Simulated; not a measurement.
**GaP (oS24): the structure under pressure**

Aim: for GaP (oS24), follow the structure under pressure.

Program: an electronic-structure code. Level of theory: DFT PBE, scalar-relativistic, plane waves, PAW. These are calculated values, not measurements.

### 1 The structure to begin with

It takes space group Cmcm (No. 63, orthorhombic). Conventional cell: a = 4.621 Å, b = 4.927 Å, c = 13.335 Å, α = 90.00°, β = 90.00°, γ = 90.00°. Ga (site symmetry m) has 6 P at 2.33 to 2.56 Å and 2 Ga at 2.61 to 2.64 Å as nearest neighbours. Around Ga (site symmetry m2m) lie 6 P at 2.31 to 2.58 Å and 2 Ga at 2.61 Å. Around P (site symmetry m) lie 1 P at 2.17 Å and 6 Ga at 2.33 to 2.58 Å. Around P (site symmetry m2m) lie 6 Ga at 2.31 to 2.58 Å.

Coordinates:

```
CELL_PARAMETERS angstrom
2.31050 -2.46350 0.00000
2.31050 2.46350 0.00000
0.00000 0.00000 13.33500
ATOMIC_POSITIONS crystal
Ga 0.89360 0.10640 0.59090
Ga 0.10640 0.89360 0.40910
Ga 0.10640 0.89360 0.09090
Ga 0.89360 0.10640 0.90910
Ga 0.41510 0.58490 0.25000
Ga 0.58490 0.41510 0.75000
P 0.61100 0.38900 0.07030
P 0.38900 0.61100 0.92970
P 0.38900 0.61100 0.57030
P 0.61100 0.38900 0.42970
P 0.89160 0.10840 0.25000
P 0.10840 0.89160 0.75000
```

### 2 Cell and atoms relaxed at 24 GPa

input.yaml

```yaml
crystal:
  lattice:
    - [2.3105, -2.4635, 0.0]
    - [2.3105, 2.4635, 0.0]
    - [0.0, 0.0, 13.335]
  atoms:
    - { symbol: Ga, position: [0.8936, 0.1064, 0.5909] }
    - { symbol: Ga, position: [0.1064, 0.8936, 0.4091] }
    - { symbol: Ga, position: [0.1064, 0.8936, 0.0909] }
    - { symbol: Ga, position: [0.8936, 0.1064, 0.9091] }
    - { symbol: Ga, position: [0.4151, 0.5849, 0.25] }
    - { symbol: Ga, position: [0.5849, 0.4151, 0.75] }
    - { symbol: P, position: [0.611, 0.389, 0.0703] }
    - { symbol: P, position: [0.389, 0.611, 0.9297] }
    - { symbol: P, position: [0.389, 0.611, 0.5703] }
    - { symbol: P, position: [0.611, 0.389, 0.4297] }
    - { symbol: P, position: [0.8916, 0.1084, 0.25] }
    - { symbol: P, position: [0.1084, 0.8916, 0.75] }
scf:
  occupations: { method: gaussian, width: 0.1 }
output:
  forces: true
  stress: true
  eigenvalues: true
  write_density: true
  write_potential: true
  elf: true
  volumetric_format: npy
hamiltonian:
  xc: pbe
basis:
  ecutwfc: 500
kpoints:
  mp_grid: { grid: [12, 12, 4] }
relax:
  f_tol: 0.005
  max_steps: 60
  cell: { stress_tol: 0.05, p_target: 24 }
```

On the command line:

```console
$ dft run input.yaml --threads 4 --pin off --max-ram 10240MiB --backend cpu --events-out ev --progress --plain --runs-dir out
```

The program printed:

```text
Warning: RAYON_NUM_THREADS=4 ignored (pool sized by the plan → 4); use --threads N
Engine: dft, x86_64-unknown-linux-gnu
Pseudopotentials: kind: paw
Pseudopotential: Ga, paw, valence charge 13, recommended cutoff 420 eV (normal), Ga.paw
Pseudopotential: P, paw, valence charge 5, recommended cutoff 420 eV (normal), P.paw
Functional definition: PBE
  parameter kappa = 0.804
  parameter beta = 0.06672455060314922
  exchange = pbe_x(kappa = kappa, mu = beta*pi^2/3)
  correlation = pbe_c(beta = beta)
Crystal: 12 atoms, lattice volume = 151.803 Å³
Basis set: ecut = 500 eV, 3817 PW (Γ), exchange–correlation on 50×50×200 points (8 copies of the dense FFT grid, shifted against one another)
Bands: 66, of which v1, the nominal top of the filled ones, is band 54 counted from 1 (53 counted from 0)
Symmetry: 8 space group operations
Space group: Cmcm (ITA 63), of the structure as read, at distance tolerance 5.3e-5 Å
k-points: 129 of 576
Non-local potential: Ga, projectors of the file, l = 0: 2, l = 1: 2, l = 2: 3, l = 3: 1
Non-local potential: P, projectors of the file, l = 0: 2, l = 1: 2, l = 2: 2
PAW form: soft (Blöchl's): semilocal exchange-correlation on the pseudo side does not see the compensation charge
PAW one-centre angular grid: Ga, 590 points (default); XC on 64 Gauss nodes
PAW one-centre angular grid: P, 110 points (default); XC on 64 Gauss nodes
Initial density: superposition of atomic densities (neutral atoms: chi_scale 0, normalization atom), corrected by the library's trained network
Initial wavefunctions: pseudopotential atomic-orbital guess
Functional: x = pbe(κ = 0.804, μ = 0.2195149727645171), c = pbe(β = 0.06672455060314922)
SCF iter   1: F=—  HF=-27226.845589 eV  |F-HF|=—  |Δ(HF+E_count)|=         —  Δρ=3.04e-3  dr2=1.22e-2  ethr=1.77e-3  ⟨swp⟩=7.4  Hψ=35571  notcnv=0  defer=61
preconditioner: auto → Kerker (q_TF=auto, 2.578 Å⁻¹)  [metal: Δε(μ)=0.013 eV  Ē_g=14.612 eV  σ=0.100 eV  W_gap=0.07  n_scr=40 (ndim 8)  ℏωp=31.3 eV  f_vac=0.000  D(μ)=3.23/eV (n_scr^D=20)]
SCF iter   2: F=—  HF=-27226.844582 eV  |F-HF|=—  |Δ(HF+E_count)|=   1.01e-3  Δρ=1.89e-3  dr2=5.30e-3  ethr=1.13e-5  ⟨swp⟩=2.4  Hψ=16058  notcnv=0  defer=80
SCF iter   3: F=—  HF=-27226.843547 eV  |F-HF|=—  |Δ(HF+E_count)|=   1.03e-3  Δρ=6.13e-4  dr2=3.90e-4  ethr=4.90e-6  ⟨swp⟩=2.0  Hψ=14681  notcnv=0  defer=80
SCF iter   4: F=—  HF=-27226.843096 eV  |F-HF|=—  |Δ(HF+E_count)|=   4.51e-4  Δρ=1.97e-4  dr2=5.43e-5  ethr=3.61e-7  ⟨swp⟩=2.0  Hψ=14854  notcnv=0  defer=80
SCF iter   5: F=—  HF=-27226.843102 eV  |F-HF|=—  |Δ(HF+E_count)|=   5.52e-6  Δρ=9.18e-5  dr2=1.29e-5  ethr=5.03e-8  ⟨swp⟩=2.6  Hψ=14421  notcnv=0  defer=80
SCF iter   6: F=—  HF=-27226.843101 eV  |F-HF|=—  |Δ(HF+E_count)|=   9.82e-7  Δρ=9.83e-6  dr2=1.70e-7  ethr=1.20e-8  ⟨swp⟩=2.1  Hψ=10007  notcnv=0  defer=80
SCF iter   7: F=-27226.843101 eV  HF=-27226.843101 eV  |F-HF|=6.93e-8  |Δ(HF+E_count)|=   4.68e-8  Δρ=5.51e-6  dr2=2.70e-8  ethr=9.26e-11  ⟨swp⟩=12.6  Hψ=58832  notcnv=0
SCF 1 converged in 7 iterations: F = -27226.843101 eV  dr2 = 2.70e-8
relax step   1: F+E_penalty+E_count = -27226.84310100 eV  Δ(F+E_penalty+E_count) = +0.000e0 eV  max|allowed force component| = 3.609e-1 eV/Å  Δτ_max = 0.0000 Å  P = +44.060 GPa  Ω = 151.803 Å³  (7 SCF iters, dr2 threshold 1.00e-7 eV, accepted)
[... from here on, the SCF cycles and remarks between the steps are left out ...]
relax step   2: F+E_penalty+E_count = -27229.58710829 eV  Δ(F+E_penalty+E_count) = -2.744e0 eV  max|allowed force component| = 1.000e-1 eV/Å  Δτ_max = 0.0263 Å  P = +26.617 GPa  Ω = 164.477 Å³  energy of the carried Pulay correction = -1.900e-3 eV  (6 SCF iters, dr2 threshold 1.20e-6 eV, accepted)
relax step   3: F+E_penalty+E_count = -27229.95011559 eV  Δ(F+E_penalty+E_count) = -3.630e-1 eV  max|allowed force component| = 7.303e-2 eV/Å  Δτ_max = 0.0104 Å  P = +24.250 GPa  Ω = 166.707 Å³  energy of the carried Pulay correction = -2.218e-3 eV  (5 SCF iters, dr2 threshold 1.20e-6 eV, accepted)
relax step   4: F+E_penalty+E_count = -27230.06489085 eV  Δ(F+E_penalty+E_count) = -1.148e-1 eV  max|allowed force component| = 4.845e-2 eV/Å  Δτ_max = 0.0670 Å  P = +24.439 GPa  Ω = 167.405 Å³  energy of the carried Pulay correction = -2.317e-3 eV  (7 SCF iters, dr2 threshold 1.20e-6 eV, accepted)
relax step   5: F+E_penalty+E_count = -27230.07598870 eV  Δ(F+E_penalty+E_count) = -1.110e-2 eV  max|allowed force component| = 1.639e-2 eV/Å  Δτ_max = 0.0266 Å  P = +24.025 GPa  Ω = 167.448 Å³  energy of the carried Pulay correction = -2.323e-3 eV  (5 SCF iters, dr2 threshold 1.20e-6 eV, accepted)
relax step   6: F+E_penalty+E_count = -27230.07233832 eV  Δ(F+E_penalty+E_count) = +3.650e-3 eV  max|allowed force component| = 4.873e-3 eV/Å  Δτ_max = 0.0051 Å  P = +24.002 GPa  Ω = 167.423 Å³  energy of the carried Pulay correction = -2.320e-3 eV  (5 SCF iters, dr2 threshold 1.68e-8 eV, accepted)
relax step   7: F+E_penalty+E_count = -27230.07539813 eV  Δ(F+E_penalty+E_count) = -3.060e-3 eV  max|allowed force component| = 4.868e-3 eV/Å  Δτ_max = 0.0000 Å  P = +24.016 GPa  Ω = 167.423 Å³  stress off target by 2.48e-2 GPa  SCF on the basis re-selected at this cell (its energy is not comparable with the rows above)  (6 SCF iters)
basis re-selected at this cell: Δ(F+E_penalty+E_count) = -3.060e-3 eV, ΔP = +0.014 GPa vs the last step (what re-selecting the basis moved, of the pressure what is left beyond the Pulay correction that the steps carried, after the strain that the cell walked since its last selection, with what the two solves' SCF thresholds leave and, on support functions, any second-order correction that the steps lacked; it is no measure of the basis error at this ecutwfc). The dense FFT grid was sized anew with the basis: this SCF ran on 27×27×108 points, the steps before it on 25×25×100, so part of this shift can come from that change (see relax.cell in the input reference). This SCF's stress stands 2.48e-2 GPa from its target on what of the cell is left free (relax.cell.stress_tol is 5.00e-2 GPa) and its largest allowed force component is 4.87e-3 eV/Å (relax.f_tol is 5.00e-3 eV/Å): within both
SCF converged after 6 iterations
Free energy (F): -27230.075398 eV
Harris-Foulkes:  -27230.075398 eV  (|F-HF|=4.37e-11)
Internal energy: -27230.059935 eV  (E = F + TS)
E sigma→0 (E₀):  -27230.067667 eV
Entropy (-TS):   -0.015463 eV (-1.289 meV/atom)
Fermi energy:    13.171806 eV
--- Per-component energies (eV) ---
  E_band       = 187.272054
  E_kinetic    = 1152.132922
  E_local      = -11007.004759  (includes V_loc(G=0)·N_el)
  E_nonlocal   = 2752.359866
  E_hartree    = 5265.190555
  E_xc         = -803.151842
  E_vxc        = -738.861051  (∫ρ·V_xc dr)
  E_paw        = -15343.239380  (= ΣΔE_a)
  E_vpaw       = -2501.735403  (= ΣTr[D̂ρ^β])
  E_aug_tail   = -0.000233  (compensation charges beyond the density's cutoff)
  E_ewald      = -9246.347065
  E_smearing   = -0.015463  (= −TS)
  E_closure    = 0.000000  (closes the sum)
  Σ components = -27230.075398   (vs F -27230.075398, Δ=0.00e0)
--- Forces (eV/Å), atoms counted from 1 ---
  atom   1  Ga     0.00000000     0.00196472    -0.00000405
  atom   2  Ga    -0.00000000    -0.00196472     0.00000405
  atom   3  Ga    -0.00000000    -0.00196472    -0.00000405
  atom   4  Ga     0.00000000     0.00196472     0.00000405
  atom   5  Ga     0.00000000    -0.00309361    -0.00000000
  atom   6  Ga    -0.00000000     0.00309361     0.00000000
  atom   7  P      0.00000000     0.00204411     0.00034640
  atom   8  P      0.00000000    -0.00204411    -0.00034640
  atom   9  P     -0.00000000    -0.00204411     0.00034640
  atom  10  P      0.00000000     0.00204411    -0.00034640
  atom  11  P      0.00000000     0.00486823     0.00000000
  atom  12  P      0.00000000    -0.00486823    -0.00000000
  max |Σ_I F_I| component: 3.47e-18 eV/Å
--- Stress (GPa, compression-positive) ---
       24.024838       0.000000      -0.000000
        0.000000      23.998915       0.000000
       -0.000000       0.000000      24.023200
  P = ⅓ Tr σ = 24.0157 GPa (240.157 kbar)
--- Band table (eV; the first three rows and the last of 129) ---
  k-point 0: bands = ["-2.7680", "-2.6407", "-2.5742", "-2.5489", "-2.4172", "-2.3091", "-2.3018", "-2.3005", "-2.2975", "-2.2838", "-2.2809", "-2.2648", "-2.2527", "-2.2411", "-2.2311", "-2.2280", "-2.2252", "-2.2188", "-2.2160", "-2.2122", "-2.2014", "-2.1818", "-2.1511", "-2.1392", "-2.1303", "-2.1272", "-2.1168", "-2.1147", "-2.1088", "-2.0955", "-2.0577", "-1.9884", "-1.4604", "0.1639", "0.8922", "3.4517", "5.0460", "8.4589", "8.8264", "8.8694", "8.9382", "9.2845", "9.3794", "9.4198", "9.6671", "9.6951", "9.8471", "9.9864", "10.5875", "10.7116", "10.8737", "11.9570", "12.0301", "12.3268", "12.8956", "12.9182", "14.5180", "15.0259", "15.7842", "16.0035", "16.4498", "16.5272", "16.8281", "16.8396", "17.0800", "18.3505"]
[... 3 lines left out ...]
--- Relaxed structure (6 steps of the walk, 6 accepted, 1 SCFs on fresh bases) ---
  F+E_penalty+E_count = -27230.07539813 eV   max|allowed force component| = 4.868e-3 eV/Å   (the final SCF, on the basis selected at the relaxed cell)
  cell:  # Å, volume = 167.4229 Å³
    - [2.3910349868089478, -2.522668119149089, -9.696942190933398e-18]
    - [2.3910349868089478, 2.522668119149089, -9.696942190933407e-18]
    - [-5.596568886219299e-17, -2.696048378105069e-32, 13.878382314599751]
  atoms:
    - { symbol: Ga, position: [0.9040851266126713, 0.09591487338732863, 0.5910386581452006] }
    - { symbol: Ga, position: [0.09591487338732863, 0.9040851266126713, 0.4089613418547994] }
    - { symbol: Ga, position: [0.09591487338732863, 0.9040851266126713, 0.09103865814520067] }
    - { symbol: Ga, position: [0.9040851266126713, 0.09591487338732864, 0.9089613418547995] }
    - { symbol: Ga, position: [0.42593413225203713, 0.5740658677479628, 0.25] }
    - { symbol: Ga, position: [0.5740658677479628, 0.42593413225203713, 0.7500000000000001] }
    - { symbol: P, position: [0.5991138526463549, 0.40088614735364503, 0.07104304517731475] }
    - { symbol: P, position: [0.40088614735364503, 0.5991138526463549, 0.9289569548226853] }
    - { symbol: P, position: [0.40088614735364503, 0.5991138526463549, 0.5710430451773149] }
    - { symbol: P, position: [0.5991138526463549, 0.40088614735364503, 0.42895695482268525] }
    - { symbol: P, position: [0.9043456175627946, 0.09565438243720531, 0.25] }
    - { symbol: P, position: [0.09565438243720532, 0.9043456175627946, 0.7500000000000001] }
```

It took 5.2 min on 4 threads of Intel Xeon at 2.70GHz, shared host; peak memory 1.6 GiB.

Step by step:

```
step  E - E(step 1) (eV/cell)  largest force component (eV/Å)  pressure (GPa)  volume (Å³)
   1                   0.0000                          0.3609           44.06       151.80
   2                  -2.7440                          0.1000           26.62       164.48
   3                  -3.1070                          0.0730           24.25       166.71
   4                  -3.2218                          0.0484           24.44       167.41
   5                  -3.2329                          0.0164           24.02       167.45
   6                  -3.2292                          0.0049           24.00       167.42
   7                  -3.2323                          0.0049           24.02       167.42
```

Step 1 is the start. Step 7 repeats the geometry before it on a plane-wave basis chosen anew for that cell, so its energy need not be comparable with the rows above.

Lengths and angles in the start's conventional setting:

«Before» is this run's own start.

|  | before | after | change |
| --- | --- | --- | --- |
| a (Å) | 4.621 | 4.782 | +3.5 % |
| b (Å) | 4.927 | 5.045 | +2.4 % |
| c (Å) | 13.335 | 13.878 | +4.1 % |
| volume (Å³/atom) | 12.65 | 13.95 | +10.3 % |
| shortest distance (Å) | 2.171 | 2.211 | +1.9 % |
| space group (0.01 Å) | Cmcm | Cmcm | same |

Forces and stress were held to the start's 8 operations: a distortion of lower symmetry was not tested.

The maps below are laid out on this run's own conventional cell (a, b, c = 4.782, 5.045, 13.878 Å).

Density in a lattice plane of the grid's cell (edges 5.05 and 13.88 Å, at 0.000 of the third edge), which holds Ga and P.

Ten even steps from '0' (0.09 e/Å³) to '9' (33.10 e/Å³):
```
00000000
19000000
00000000
00000000
00073000
00000000
00000000
19000000
00000000
00000000
00000000
10000009
00000000
00000000
00003700
00000000
00000000
10000009
00000000
00000000
```
Columns run along the first of these edges and rows up along the second, over one cell in 8 and 20 even steps from the bottom left corner. Atoms in the plane (fractional): Ga at (0.10, 0.59), Ga at (0.90, 0.41), Ga at (0.90, 0.09), Ga at (0.10, 0.91), Ga at (0.57, 0.25), Ga at (0.43, 0.75), P at (0.40, 0.07), P at (0.60, 0.93), P at (0.60, 0.57), P at (0.40, 0.43), P at (0.10, 0.25), P at (0.90, 0.75).

ELF in the same plane.

Ten even steps from ' ' (0.01) to '@' (0.85):
```
::..::**++  @@++
  ..::##%%..@@--
--::--==##**--==
@@**--::::--##%%
::##--    ==@@  
@@**--::::--##%%
--::--==##**--==
  ..::##%%..@@--
::..::**++  @@++
==--++%%@@%%++--
::++@@  ++**::..
  --@@..%%##::..
--==--**##==--::
@@%%##--::::--**
::  @@==    --##
@@%%##--::::--**
--==--**##==--::
  --@@..%%##::..
::++@@  ++**::..
==--++%%@@%%++--
```
Columns run along the first of these edges and rows up along the second, over one cell in 8 and 20 even steps from the bottom left corner. Atoms in the plane (fractional): Ga at (0.10, 0.59), Ga at (0.90, 0.41), Ga at (0.90, 0.09), Ga at (0.10, 0.91), Ga at (0.57, 0.25), Ga at (0.43, 0.75), P at (0.40, 0.07), P at (0.60, 0.93), P at (0.60, 0.57), P at (0.40, 0.43), P at (0.10, 0.25), P at (0.90, 0.75).

Both are smooth fields of the valence electrons: close to the nuclei they are not physical.

Maxima of ELF outside the ion cores: 0.90 on the P–Ga line, 0.8 Å from P; 0.84 on the P–P line, 1.1 Å from P.

(Continued in part 2 of 3.)
